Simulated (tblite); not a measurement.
# C3H17ClGe3OSi3: the cost of one run

Computed with tblite 0.8.0 and PySCF 2.14.0; each step states its level. No surroundings beyond the atoms listed, unless a continuum is named. Atoms count from 0, parts from 1.

## 1. The system as given

28 atoms, charge 0, multiplicity 1; geometry: rigid parts in contact. Parts: 1 = atoms 0–16, `C=[CH][GeH2][SiH]1[SiH2][O][GeH2]1`, charge 0; 2 = atoms 17–27, `ClC[SiH2][GeH3]`, charge 0.

## 2. Bringing the parts together with GFN2-xTB

The job: settings as JSON, then the geometry in Å.

```
{"job": {"kind": "dock", "xc": "GFN2-xTB", "basis": "xTB"}, "charge": 0, "multiplicity": 1, "parts": [{"atoms": "0-16", "charge": 0, "multiplicity": 1}, {"atoms": "17-27", "charge": 0, "multiplicity": 1}]}
C      1.651859    -1.538139    -0.613092
C      2.154506    -0.446125    -1.164982
Ge     1.322339     1.318341    -1.040551
Si    -0.646446     1.352420     0.255072
Si    -1.098550     0.218963     2.274151
O     -2.036852    -0.809985     1.488040
Ge    -2.143818    -0.454766    -0.390697
H      0.725408    -1.519499    -0.054206
H      2.129610    -2.504036    -0.687568
H      3.085208    -0.519677    -1.715996
H      1.240011     1.855443    -2.455831
H      2.383270     2.234375    -0.460245
H     -1.398102     2.560486    -0.152286
H      0.062418    -0.456002     2.856049
H     -1.852719     0.999983     3.250411
H     -3.681208    -0.396396    -0.500926
H     -1.896934    -1.895385    -0.887342
Cl    -3.590558     1.872716    -3.353468
C     -3.077194     0.167290    -3.457565
Si    -2.768602    -0.215604    -5.309351
Ge    -2.030325     1.811501    -6.199751
H     -3.863523    -0.433956    -3.010760
H     -2.181577     0.072954    -2.848344
H     -1.818994    -1.330587    -5.376198
H     -4.042889    -0.655439    -5.883735
H     -3.111400     2.799499    -6.503975
H     -1.307187     1.670329    -7.509658
H     -1.059592     2.560292    -5.340932
```

Method: GFN2-xTB search for minima from random contacts, gas phase.

Started as:

```bash
$ OMP_NUM_THREADS=1 python cluster_run.py task.json out
```

One launch serves the whole session: the jobs run in the order shown.

Q: Estimate the wall time of this first job on 1 thread of Intel Xeon 6975P-C, shared host.

About 55 s.
